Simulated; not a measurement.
# Rh: pressure up to the limit of the methods

Aim: compress Rh (fcc type) step by step, far beyond the usual range, and follow pressure and electronic structure. The runs shown use PAW. Its runs: cell relaxed at zero pressure (PAW); volume scaled by 1 (PAW); volume scaled by 0.94 (PAW); volume scaled by 0.88 (PAW and PAW (cutoff 600 eV)); volume scaled by 0.8 (PAW); volume scaled by 0.72 (PAW); volume scaled by 0.64 (PAW); volume scaled by 0.55 (PAW); volume scaled by 0.45 (PAW and PAW (core large)).

Method: DFT LDA, with the methods named in each step.

**1. The structure to begin with**

It takes space group Fm-3m (No. 225, cubic). Conventional cell: a = 3.803 Å, b = 3.803 Å, c = 3.803 Å, α = 90.00°, β = 90.00°, γ = 90.00°. Rh (site symmetry m-3m) has 12 Rh at 2.69 Å as nearest neighbours.

As a file:

```
Rh
1.0
     0.00000    1.90148    1.90148
     1.90148    0.00000    1.90148
     1.90148    1.90148    0.00000
Rh
1
Direct
  0.00000 0.00000 0.00000
```

Whether this phase is the stable one at these pressures isn't tested.

**2. Cell relaxed at zero pressure, PAW**

Contents of input.yaml:

```yaml
crystal:
  lattice:
    - [0.0, 1.9014762304, 1.9014762304]
    - [1.9014762304, 0.0, 1.9014762304]
    - [1.9014762304, 1.9014762304, 0.0]
  atoms:
    - { symbol: Rh, position: [0.0, 0.0, 0.0] }
kpoints:
  mp_grid: { grid: [17, 17, 17] }
scf:
  occupations: { method: fermi_dirac, width: 0.05 }
hamiltonian:
  xc: lda
  pseudopotentials: { kind: paw }
output:
  forces: true
  stress: true
  write_density: true
  write_potential: true
  elf: true
  volumetric_format: npy
relax:
  f_tol: 0.005
  max_steps: 40
  cell: {}
```

Launch:

```console
dft run input.yaml --threads 1 --pin off --max-ram 2048MiB --backend cpu --events-out ev --progress --plain --runs-dir out
```

Standard output:

```text
Engine: dft
Pseudopotentials: kind: paw
Pseudopotential: Rh, paw, valence charge 17, recommended cutoff 420 eV (normal)
Functional definition: SPW92
  exchange = slater_x
  correlation = pw_c
Crystal: 1 atoms, lattice volume = 13.750 Å³
Basis set: ecut = 420 eV, 283 PW (Γ)
Bands: 13, of which v1, the nominal top of the filled ones, is band 9 counted from 1 (8 counted from 0)
Symmetry: 48 space group operations
Space group: Fm-3m (ITA 225), of the structure as read, at distance tolerance 2.4e-5 Å
k-points: 165 of 4913
Non-local potential: Rh, projectors of the file, l = 0: 3, l = 1: 2, l = 2: 2, l = 3: 1
PAW form: soft (Blöchl's): semilocal exchange-correlation on the pseudo side does not see the compensation charge
PAW frozen core: Rh, regenerated for the run's functional, and the local potential with it (the file was generated under x = pbe(κ = 0.804, μ = 0.2195149727645171), c = pbe(β = 0.06672455060314922))
PAW one-centre angular grid: Rh, 590 points (default); XC on 64 Gauss nodes
Initial density: superposition of atomic densities (neutral atoms: chi_scale 0, normalization atom), corrected by the library's trained network
Initial wavefunctions: pseudopotential atomic-orbital guess
Functional: x = slater, c = lda
SCF iter   1: F=—  HF=-6278.638822 eV  |F-HF|=—  |Δ(HF+E_count)|=         —  Δρ=1.05e-2  dr2=8.96e-3  ethr=1.77e-3  ⟨swp⟩=5.0  Hψ=11826  notcnv=0
preconditioner: auto → none  [metal: Δε(μ)=0.026 eV  Ē_g=13.951 eV  σ=0.050 eV  W_gap=0.13  n_scr=0 (ndim 8)  ℏωp=30.0 eV  f_vac=0.000  D(μ)=1.01/eV (n_scr^D=14)]
SCF iter   2: F=—  HF=-6278.636591 eV  |F-HF|=—  |Δ(HF+E_count)|=   2.23e-3  Δρ=4.87e-3  dr2=1.30e-3  ethr=5.27e-5  ⟨swp⟩=2.5  Hψ=4980  notcnv=0
SCF iter   3: F=—  HF=-6278.636270 eV  |F-HF|=—  |Δ(HF+E_count)|=   3.21e-4  Δρ=2.43e-3  dr2=1.41e-4  ethr=7.64e-6  ⟨swp⟩=2.6  Hψ=3290  notcnv=0
SCF iter   4: F=—  HF=-6278.636246 eV  |F-HF|=—  |Δ(HF+E_count)|=   2.40e-5  Δρ=1.10e-4  dr2=4.20e-7  ethr=8.27e-7  ⟨swp⟩=2.0  Hψ=2310  notcnv=0
SCF iter   5: F=—  HF=-6278.636248 eV  |F-HF|=—  |Δ(HF+E_count)|=   1.54e-6  Δρ=4.38e-5  dr2=5.35e-8  ethr=2.47e-9  ⟨swp⟩=2.5  Hψ=3538  notcnv=0
SCF iter   6: F=-6278.636248 eV  HF=-6278.636248 eV  |F-HF|=3.67e-10  |Δ(HF+E_count)|=   1.66e-8  Δρ=5.39e-6  dr2=6.61e-10  ethr=3.15e-10  ⟨swp⟩=5.4  Hψ=11187  notcnv=0
SCF 1 converged in 6 iterations: F = -6278.636248 eV  dr2 = 6.61e-10
relax step   1: F+E_penalty+E_count = -6278.63624762 eV  Δ(F+E_penalty+E_count) = +0.000e0 eV  max|allowed force component| = 0.000e0 eV/Å  Δτ_max = 0.0000 Å  P = -11.247 GPa  Ω = 13.750 Å³  (6 SCF iters, dr2 threshold 1.00e-7 eV, accepted)
Crystal: 1 atoms, lattice volume = 12.761 Å³
Basis set: ecut = 420 eV, 259 PW (Γ)
Initial density: handed on by an earlier stage of this run
Initial wavefunctions: those handed on with the density
iter 1 solved again at ethr=2.81e-5 eV; its pass at ethr=3.10e-3 eV (dr2=4.77e-3 eV) is discarded
SCF iter   1: F=—  HF=-6278.640216 eV  |F-HF|=—  |Δ(HF+E_count)|=         —  Δρ=6.99e-3  dr2=4.80e-3  ethr=2.81e-5  ⟨swp⟩=1.0  Hψ=15223  notcnv=0
preconditioner: auto → none  [metal: Δε(μ)=0.028 eV  Ē_g=14.805 eV  σ=0.050 eV  W_gap=0.14  n_scr=0 (ndim 8)  ℏωp=31.2 eV  f_vac=0.000  D(μ)=0.86/eV (n_scr^D=14)]
SCF iter   2: F=—  HF=-6278.639032 eV  |F-HF|=—  |Δ(HF+E_count)|=   1.18e-3  Δρ=3.32e-3  dr2=5.21e-4  ethr=2.81e-5  ⟨swp⟩=2.0  Hψ=3473  notcnv=0
SCF iter   3: F=—  HF=-6278.638931 eV  |F-HF|=—  |Δ(HF+E_count)|=   1.01e-4  Δρ=1.41e-3  dr2=7.56e-5  ethr=3.06e-6  ⟨swp⟩=2.8  Hψ=3365  notcnv=0
SCF iter   4: F=—  HF=-6278.638931 eV  |F-HF|=—  |Δ(HF+E_count)|=   5.12e-7  Δρ=1.81e-4  dr2=1.03e-6  ethr=4.45e-7  ⟨swp⟩=1.0  Hψ=2145  notcnv=0
SCF iter   5: F=-6278.638932 eV  HF=-6278.638932 eV  |F-HF|=1.37e-9  |Δ(HF+E_count)|=   6.63e-7  Δρ=1.35e-5  dr2=3.35e-9  ethr=5.88e-10  ⟨swp⟩=7.7  Hψ=11144  notcnv=0
SCF 2 converged in 5 iterations: F = -6278.638932 eV  dr2 = 3.35e-9
relax step   2: F+E_penalty+E_count = -6278.63893158 eV  Δ(F+E_penalty+E_count) = -2.684e-3 eV  max|allowed force component| = 0.000e0 eV/Å  Δτ_max = 0.0000 Å  P = +12.354 GPa  Ω = 12.761 Å³  energy of the carried Pulay correction = +6.203e-4 eV  (5 SCF iters, dr2 threshold 1.00e-7 eV, accepted)
Crystal: 1 atoms, lattice volume = 13.260 Å³
iter 1 solved again at ethr=5.76e-6 eV; its pass at ethr=3.10e-3 eV (dr2=9.80e-4 eV) is discarded
SCF iter   1: F=—  HF=-6278.656005 eV  |F-HF|=—  |Δ(HF+E_count)|=         —  Δρ=3.47e-3  dr2=1.23e-3  ethr=5.76e-6  ⟨swp⟩=1.1  Hψ=14854  notcnv=0
preconditioner: auto → none  [metal: Δε(μ)=0.035 eV  Ē_g=14.386 eV  σ=0.050 eV  W_gap=0.17  n_scr=0 (ndim 8)  ℏωp=30.6 eV  f_vac=0.000  D(μ)=0.93/eV (n_scr^D=14)]
SCF iter   2: F=—  HF=-6278.655720 eV  |F-HF|=—  |Δ(HF+E_count)|=   2.84e-4  Δρ=1.73e-3  dr2=1.51e-4  ethr=5.76e-6  ⟨swp⟩=2.0  Hψ=2872  notcnv=0
SCF iter   3: F=—  HF=-6278.655690 eV  |F-HF|=—  |Δ(HF+E_count)|=   3.00e-5  Δρ=7.24e-4  dr2=2.19e-5  ethr=8.88e-7  ⟨swp⟩=2.8  Hψ=3343  notcnv=0
SCF iter   4: F=—  HF=-6278.655692 eV  |F-HF|=—  |Δ(HF+E_count)|=   1.44e-6  Δρ=1.11e-4  dr2=4.27e-7  ethr=1.29e-7  ⟨swp⟩=1.0  Hψ=2145  notcnv=0
SCF iter   5: F=-6278.655692 eV  HF=-6278.655692 eV  |F-HF|=9.46e-10  |Δ(HF+E_count)|=   2.13e-7  Δρ=8.46e-6  dr2=1.61e-9  ethr=5.88e-10  ⟨swp⟩=7.0  Hψ=10820  notcnv=0
SCF 3 converged in 5 iterations: F = -6278.655692 eV  dr2 = 1.61e-9
relax step   3: F+E_penalty+E_count = -6278.65569196 eV  Δ(F+E_penalty+E_count) = -1.676e-2 eV  max|allowed force component| = 0.000e0 eV/Å  Δτ_max = 0.0000 Å  P = -0.890 GPa  Ω = 13.260 Å³  energy of the carried Pulay correction = +3.015e-4 eV  (5 SCF iters, dr2 threshold 1.00e-7 eV, accepted)
Crystal: 1 atoms, lattice volume = 13.226 Å³
iter 1 solved again at ethr=3.48e-8 eV; its pass at ethr=3.10e-3 eV (dr2=5.91e-6 eV) is discarded
SCF iter   1: F=—  HF=-6278.655819 eV  |F-HF|=—  |Δ(HF+E_count)|=         —  Δρ=2.45e-4  dr2=6.38e-6  ethr=3.48e-8  ⟨swp⟩=2.0  Hψ=14115  notcnv=0
preconditioner: auto → none  [metal: Δε(μ)=0.035 eV  Ē_g=14.407 eV  σ=0.050 eV  W_gap=0.17  n_scr=0 (ndim 8)  ℏωp=30.6 eV  f_vac=0.000  D(μ)=0.93/eV (n_scr^D=14)]
SCF iter   2: F=—  HF=-6278.655817 eV  |F-HF|=—  |Δ(HF+E_count)|=   1.57e-6  Δρ=1.20e-4  dr2=7.65e-7  ethr=3.48e-8  ⟨swp⟩=2.0  Hψ=2875  notcnv=0
SCF iter   3: F=—  HF=-6278.655817 eV  |F-HF|=—  |Δ(HF+E_count)|=   1.71e-7  Δρ=4.95e-5  dr2=1.02e-7  ethr=5.88e-10  ⟨swp⟩=7.4  Hψ=10979  notcnv=0
SCF iter   4: F=-6278.655817 eV  HF=-6278.655817 eV  |F-HF|=5.18e-10  |Δ(HF+E_count)|=   1.26e-9  Δρ=6.06e-6  dr2=1.23e-9  ethr=5.88e-10  ⟨swp⟩=6.9  Hψ=10229  notcnv=0
SCF 4 converged in 4 iterations: F = -6278.655817 eV  dr2 = 1.23e-9
relax step   4: F+E_penalty+E_count = -6278.65581724 eV  Δ(F+E_penalty+E_count) = -1.253e-4 eV  max|allowed force component| = 0.000e0 eV/Å  Δτ_max = 0.0000 Å  P = -0.062 GPa  Ω = 13.226 Å³  energy of the carried Pulay correction = +3.233e-4 eV  (4 SCF iters, dr2 threshold 1.00e-7 eV, accepted)
Crystal: 1 atoms, lattice volume = 13.223 Å³
iter 1 solved again at ethr=2.22e-10 eV; its pass at ethr=3.10e-3 eV (dr2=3.77e-8 eV) is discarded
SCF iter   1: F=—  HF=-6278.655819 eV  |F-HF|=—  |Δ(HF+E_count)|=         —  Δρ=2.21e-5  dr2=4.07e-8  ethr=2.22e-10  ⟨swp⟩=2.0  Hψ=14118  notcnv=0
preconditioner: auto → none  [metal: Δε(μ)=0.035 eV  Ē_g=14.409 eV  σ=0.050 eV  W_gap=0.17  n_scr=0 (ndim 8)  ℏωp=30.6 eV  f_vac=0.000  D(μ)=0.93/eV (n_scr^D=14)]
SCF iter   2: F=-6278.655819 eV  HF=-6278.655819 eV  |F-HF|=1.75e-9  |Δ(HF+E_count)|=   7.16e-9  Δρ=1.15e-5  dr2=5.88e-9  ethr=5.69e-11  ⟨swp⟩=5.2  Hψ=11225  notcnv=0
SCF 5 converged in 2 iterations: F = -6278.655819 eV  dr2 = 5.88e-9
relax step   5: F+E_penalty+E_count = -6278.65581938 eV  Δ(F+E_penalty+E_count) = -2.138e-6 eV  max|allowed force component| = 0.000e0 eV/Å  Δτ_max = 0.0000 Å  P = +0.000 GPa  Ω = 13.223 Å³  energy of the carried Pulay correction = +3.249e-4 eV  (2 SCF iters, dr2 threshold 9.67e-9 eV, accepted)
Initial wavefunctions: pseudopotential atomic-orbital guess (no wavefunctions were taken with the density)
iter 1 solved again at ethr=1.69e-8 eV; its pass at ethr=3.10e-3 eV (dr2=2.87e-6 eV) is discarded
SCF iter   1: F=—  HF=-6278.655529 eV  |F-HF|=—  |Δ(HF+E_count)|=         —  Δρ=7.99e-5  dr2=7.42e-8  ethr=1.69e-8  ⟨swp⟩=3.0  Hψ=17961  notcnv=0
preconditioner: auto → none  [metal: Δε(μ)=0.035 eV  Ē_g=14.410 eV  σ=0.050 eV  W_gap=0.17  n_scr=0 (ndim 8)  ℏωp=30.6 eV  f_vac=0.000  D(μ)=0.93/eV (n_scr^D=14)]
SCF iter   2: F=—  HF=-6278.655530 eV  |F-HF|=—  |Δ(HF+E_count)|=   7.32e-7  Δρ=3.85e-5  dr2=1.60e-8  ethr=4.37e-10  ⟨swp⟩=1.0  Hψ=2155  notcnv=0
SCF iter   3: F=—  HF=-6278.655530 eV  |F-HF|=—  |Δ(HF+E_count)|=   8.43e-9  Δρ=5.16e-6  dr2=2.48e-9  ethr=9.40e-11  ⟨swp⟩=2.0  Hψ=2349  notcnv=0
SCF iter   4: F=—  HF=-6278.655530 eV  |F-HF|=—  |Δ(HF+E_count)|=  6.29e-10  Δρ=1.27e-6  dr2=3.96e-11  ethr=1.46e-11  ⟨swp⟩=2.1  Hψ=2940  notcnv=0
SCF iter   5: F=-6278.655530 eV  HF=-6278.655530 eV  |F-HF|=1.82e-12  |Δ(HF+E_count)|=  7.28e-12  Δρ=1.19e-7  dr2=3.27e-13  ethr=1.00e-12  ⟨swp⟩=5.0  Hψ=7828  notcnv=0
SCF 6 converged in 5 iterations: F = -6278.655530 eV  dr2 = 3.27e-13
relax step   6: F+E_penalty+E_count = -6278.65552967 eV  Δ(F+E_penalty+E_count) = +2.897e-4 eV  max|allowed force component| = 0.000e0 eV/Å  Δτ_max = 0.0000 Å  P = -0.016 GPa  Ω = 13.223 Å³  stress off target by 1.63e-2 GPa  SCF on the basis re-selected at this cell (its energy is not comparable with the rows above)  (5 SCF iters)
basis re-selected at this cell: Δ(F+E_penalty+E_count) = +2.897e-4 eV, ΔP = -0.016 GPa vs the last step (what re-selecting the basis moved, of the pressure what is left beyond the Pulay correction that the steps carried, after the strain that the cell walked since its last selection, with what the two solves' SCF thresholds leave and, on support functions, any second-order correction that the steps lacked; it is no measure of the basis error at this ecutwfc). This SCF's stress stands 1.63e-2 GPa from its target on what of the cell is left free (relax.cell.stress_tol is 5.00e-2 GPa) and its largest allowed force component is 0.00e0 eV/Å (relax.f_tol is 5.00e-3 eV/Å): within both
SCF converged after 5 iterations
Free energy (F): -6278.655530 eV
Harris-Foulkes:  -6278.655530 eV  (|F-HF|=1.82e-12)
Internal energy: -6278.647437 eV  (E = F + TS)
E sigma→0 (E₀):  -6278.651483 eV
Entropy (-TS):   -0.008093 eV (-8.093 meV/atom)
Fermi energy:    23.216909 eV
--- Per-component energies (eV) ---
  E_band       = -73.177977
  E_kinetic    = 574.799650
  E_local      = -1520.298153  (includes V_loc(G=0)·N_el)
  E_nonlocal   = 360.221490
  E_hartree    = 532.556407
  E_xc         = -221.236355
  E_vxc        = -278.973674  (∫ρ·V_xc dr)
  E_paw        = -3463.851783  (= ΣΔE_a)
  E_vpaw       = -274.040823  (= ΣTr[D̂ρ^β])
  E_aug_tail   = 0.000724  (compensation charges beyond the density's cutoff)
  E_ewald      = -2541.461901
  E_core_change = 0.622482  (= ΣΔE_core)
  E_smearing   = -0.008093  (= −TS)
  E_closure    = 0.000000  (closes the sum)
  Σ components = -6278.655530   (vs F -6278.655530, Δ=0.00e0)
--- Forces (eV/Å), atoms counted from 1 ---
  atom   1  Rh     0.00000000    -0.00000000    -0.00000000
  max |Σ_I F_I| component: 3.12e-31 eV/Å
--- Stress (GPa, compression-positive) ---
       -0.016329      -0.000000      -0.000000
       -0.000000      -0.016329      -0.000000
       -0.000000      -0.000000      -0.016329
  P = ⅓ Tr σ = -0.0163 GPa (-0.163 kbar)
--- Band table (eV; the first three rows and the last of 165) ---
  k-point 0: bands = ["-55.6391", "-23.1128", "-23.1128", "-23.1128", "14.8659", "19.9120", "19.9120", "19.9120", "22.1691", "22.1691", "38.9473", "44.4367", "44.4367"]
  k-point 1: bands = ["-55.6346", "-23.1424", "-23.1167", "-23.1167", "15.0111", "19.8457", "19.9703", "19.9703", "22.1355", "22.1355", "39.1636", "43.7223", "44.6515"]
  k-point 2: bands = ["-55.6217", "-23.2270", "-23.1281", "-23.1281", "15.4243", "19.6849", "20.1198", "20.1198", "22.0668", "22.0668", "39.7402", "42.2324", "45.2778"]
  k-point 164: bands = ["-55.4606", "-23.6958", "-23.6435", "-23.4247", "17.8827", "18.9085", "19.3921", "21.9536", "24.2182", "32.1993", "33.5559", "34.9244", "36.5260"]
--- Relaxed structure (5 steps of the walk, 5 accepted, 1 SCFs on fresh bases) ---
  F+E_penalty+E_count = -6278.65552967 eV   max|allowed force component| = 0.000e0 eV/Å   (the final SCF, on the basis selected at the relaxed cell)
  cell:  # Å, volume = 13.2229 Å³
    - [3.3577711304102314e-34, 1.876861920759006, 1.876861920759006]
    - [1.876861920759006, 7.306683304064209e-34, 1.876861920759006]
    - [1.876861920759006, 1.876861920759006, -2.929838918914964e-34]
  atoms:
    - { symbol: Rh, position: [0.0, 0.0, 0.0] }
```

Run time: 6.1 s. Hardware: 1 thread of Intel Xeon Platinum 8488C (Sapphire Rapids), shared host; peak memory 0.36 GiB.

Relaxation path:

| step | energy from step 1 (eV/cell) | largest force component (eV/Å) | pressure (GPa) | volume (Å³) |
| --- | --- | --- | --- | --- |
| 1 | 0.0000 | 0.0000 | -11.25 | 13.75 |
| 2 | -0.0027 | 0.0000 | 12.35 | 12.76 |
| 3 | -0.0194 | 0.0000 | -0.89 | 13.26 |
| 4 | -0.0196 | 0.0000 | -0.06 | 13.23 |
| 5 | -0.0196 | 0.0000 | 0.00 | 13.22 |
| 6 | -0.0193 | 0.0000 | -0.02 | 13.22 |

Step 1 is the start. Step 6 repeats the geometry before on a plane-wave basis chosen anew for that cell, so the energy can jump there without any move; the table keeps such jumps.

| input's cell | before | after | change |
| --- | --- | --- | --- |
| a (Å) | 2.689 | 2.654 | -1.3 % |
| b (Å) | 2.689 | 2.654 | -1.3 % |
| c (Å) | 2.689 | 2.654 | -1.3 % |
| volume (Å³/atom) | 13.75 | 13.22 | -3.8 % |

In short: pressure -0.02 GPa; no gap.

**3. Volume scaled by 1, PAW**

Contents of input.yaml:

```yaml
crystal:
  lattice:
    - [0.0, 1.8768619208, 1.8768619208]
    - [1.8768619208, 0.0, 1.8768619208]
    - [1.8768619208, 1.8768619208, 0.0]
  atoms:
    - { symbol: Rh, position: [0.0, 0.0, 0.0] }
kpoints:
  mp_grid: { grid: [17, 17, 17] }
  band_path:
    path:
      - [0.0, 0.0, 0.0]
      - [0.5, 0.0, 0.5]
      - [0.625, 0.25, 0.625]
      - [0.375, 0.375, 0.75]
      - [0.0, 0.0, 0.0]
      - [0.5, 0.5, 0.5]
      - [0.5, 0.25, 0.75]
      - [0.5, 0.0, 0.5]
    npoints: 8
scf:
  occupations: { method: fermi_dirac, width: 0.05 }
hamiltonian:
  xc: lda
  pseudopotentials: { kind: paw }
output:
  forces: true
  stress: true
  eigenvalues: true
  populations: true
  dos: { projected: true, de: 0.2, e_range: [-14, 8] }
```

Launch:

```console
dft run input.yaml --threads 1 --pin off --max-ram 2048MiB --backend cpu --events-out ev --progress --plain --runs-dir out
```

Standard output:

```text
[... 6 set-up lines as earlier in the session ...]
Crystal: 1 atoms, lattice volume = 13.223 Å³
Basis set: ecut = 420 eV, 259 PW (Γ)
Bands: 13, of which v1, the nominal top of the filled ones, is band 9 counted from 1 (8 counted from 0)
[... 2 set-up lines as earlier in the session ...]
k-points: 165 of 4913
[... 7 set-up lines as earlier in the session ...]
SCF iter   1: F=—  HF=-6278.657815 eV  |F-HF|=—  |Δ(HF+E_count)|=         —  Δρ=1.03e-2  dr2=7.68e-3  ethr=1.77e-3  ⟨swp⟩=5.0  Hψ=11848  notcnv=0
preconditioner: auto → none  [metal: Δε(μ)=0.035 eV  Ē_g=14.392 eV  σ=0.050 eV  W_gap=0.17  n_scr=0 (ndim 8)  ℏωp=30.6 eV  f_vac=0.000  D(μ)=0.93/eV (n_scr^D=14)]
SCF iter   2: F=—  HF=-6278.655789 eV  |F-HF|=—  |Δ(HF+E_count)|=   2.03e-3  Δρ=4.66e-3  dr2=1.01e-3  ethr=4.52e-5  ⟨swp⟩=2.5  Hψ=5019  notcnv=0
SCF iter   3: F=—  HF=-6278.655550 eV  |F-HF|=—  |Δ(HF+E_count)|=   2.39e-4  Δρ=2.38e-3  dr2=1.27e-4  ethr=5.95e-6  ⟨swp⟩=2.6  Hψ=3340  notcnv=0
SCF iter   4: F=—  HF=-6278.655528 eV  |F-HF|=—  |Δ(HF+E_count)|=   2.14e-5  Δρ=1.20e-4  dr2=4.30e-7  ethr=7.45e-7  ⟨swp⟩=2.0  Hψ=2310  notcnv=0
SCF iter   5: F=—  HF=-6278.655530 eV  |F-HF|=—  |Δ(HF+E_count)|=   1.32e-6  Δρ=4.40e-5  dr2=5.58e-8  ethr=2.53e-9  ⟨swp⟩=2.4  Hψ=2961  notcnv=0
SCF iter   6: F=-6278.655530 eV  HF=-6278.655530 eV  |F-HF|=5.24e-10  |Δ(HF+E_count)|=   1.87e-8  Δρ=5.81e-6  dr2=8.86e-10  ethr=3.28e-10  ⟨swp⟩=2.5  Hψ=7089  notcnv=0
SCF 1 converged in 6 iterations: F = -6278.655530 eV  dr2 = 8.86e-10
NSCF: frozen V_eff on 57 k-points
SCF converged after 6 iterations
Free energy (F): -6278.655530 eV
Harris-Foulkes:  -6278.655530 eV  (|F-HF|=5.24e-10)
Internal energy: -6278.647437 eV  (E = F + TS)
E sigma→0 (E₀):  -6278.651483 eV
Entropy (-TS):   -0.008093 eV (-8.093 meV/atom)
Fermi energy:    23.216928 eV
--- Per-component energies (eV) ---
  E_band       = -73.177675
  E_kinetic    = 574.799554
  E_local      = -1520.297477  (includes V_loc(G=0)·N_el)
  E_nonlocal   = 360.221248
  E_hartree    = 532.555986
  E_xc         = -221.236368
  E_vxc        = -278.973690  (∫ρ·V_xc dr)
  E_paw        = -3463.851686  (= ΣΔE_a)
  E_vpaw       = -274.040695  (= ΣTr[D̂ρ^β])
  E_aug_tail   = 0.000724  (compensation charges beyond the density's cutoff)
  E_ewald      = -2541.461901
  E_core_change = 0.622482  (= ΣΔE_core)
  E_smearing   = -0.008093  (= −TS)
  E_closure    = 0.000000  (closes the sum)
  Σ components = -6278.655530   (vs F -6278.655530, Δ=0.00e0)
--- Forces (eV/Å), atoms counted from 1 ---
  atom   1  Rh     0.00000000    -0.00000000     0.00000000
  max |Σ_I F_I| component: 2.22e-31 eV/Å
--- Stress (GPa, compression-positive) ---
       -0.016267       0.000000      -0.000000
        0.000000      -0.016267       0.000000
       -0.000000       0.000000      -0.016267
  P = ⅓ Tr σ = -0.0163 GPa (-0.163 kbar)
--- Band table (eV; the first three rows and the last of 165) ---
  k-point 0: bands = ["-55.6391", "-23.1127", "-23.1127", "-23.1127", "14.8659", "19.9120", "19.9120", "19.9120", "22.1691", "22.1691", "38.9473", "44.4367", "44.4367"]
  k-point 1: bands = ["-55.6346", "-23.1424", "-23.1167", "-23.1167", "15.0111", "19.8457", "19.9703", "19.9703", "22.1356", "22.1356", "39.1636", "43.7223", "44.6515"]
  k-point 2: bands = ["-55.6216", "-23.2269", "-23.1281", "-23.1281", "15.4242", "19.6849", "20.1198", "20.1198", "22.0668", "22.0668", "39.7402", "42.2324", "45.2778"]
  k-point 164: bands = ["-55.4606", "-23.6958", "-23.6435", "-23.4247", "17.8828", "18.9085", "19.3921", "21.9536", "24.2182", "32.1993", "33.5559", "34.9244", "36.5260"]
--- Löwdin populations: 1 site ---
  site symbol       q [e]
     0     Rh     16.8925
  spilling = 0.006324 (of n_electrons = 17.000000)
```

Run time: 1.8 s. Hardware: 1 thread of Intel Xeon Platinum 8488C (Sapphire Rapids), shared host; peak memory 0.34 GiB.

Read from it: pressure -0.02 GPa; no gap.

Levels at the path's labelled points, in eV from the Fermi level:

| point | band 5 | band 6 | band 7 | band 8 | band 9 | band 10 | band 11 |
| --- | --- | --- | --- | --- | --- | --- | --- |
| Γ | -8.35 | -3.30 | -3.30 | -3.30 | -1.05 | -1.05 | 15.73 |
| X | -6.73 | -6.35 | 0.61 | 1.06 | 1.06 | 3.24 | 12.69 |
| U | -5.88 | -5.08 | -2.21 | -0.73 | 0.40 | 8.10 | 8.73 |
| K | -5.88 | -5.08 | -2.21 | -0.73 | 0.40 | 8.10 | 8.73 |
| Γ | -8.35 | -3.30 | -3.30 | -3.30 | -1.05 | -1.05 | 15.73 |
| L | -6.51 | -3.38 | -3.38 | 0.62 | 0.62 | 0.63 | 8.95 |
| W | -5.35 | -4.06 | -4.06 | -1.29 | 1.07 | 9.85 | 9.85 |
| X | -6.73 | -6.35 | 0.61 | 1.06 | 1.06 | 3.24 | 12.69 |

States per cell, counted by energy window (eV from the Fermi level, on a grid of 0.20 eV):

| from | to | total | Rh 4d | Rh 5s |
| --- | --- | --- | --- | --- |
| -9 | -8 | 0.00 | 0.00 | 0.00 |
| -8 | -7 | 0.06 | 0.00 | 0.05 |
| -7 | -6 | 0.43 | 0.27 | 0.15 |
| -6 | -5 | 1.69 | 1.45 | 0.22 |
| -5 | -4 | 1.19 | 1.12 | 0.05 |
| -4 | -3 | 1.37 | 1.27 | 0.07 |
| -3 | -2 | 1.68 | 1.55 | 0.09 |
| -2 | -1 | 1.32 | 1.23 | 0.06 |
| -1 | 0 | 1.15 | 1.09 | 0.04 |
| 0 | 1 | 1.51 | 1.45 | 0.05 |
| 1 | 2 | 0.30 | 0.21 | 0.07 |
| 2 | 3 | 0.23 | 0.09 | 0.10 |
| 3 | 4 | 0.24 | 0.07 | 0.11 |
| 4 | 5 | 0.23 | 0.04 | 0.10 |

[end of part 1 of 3]
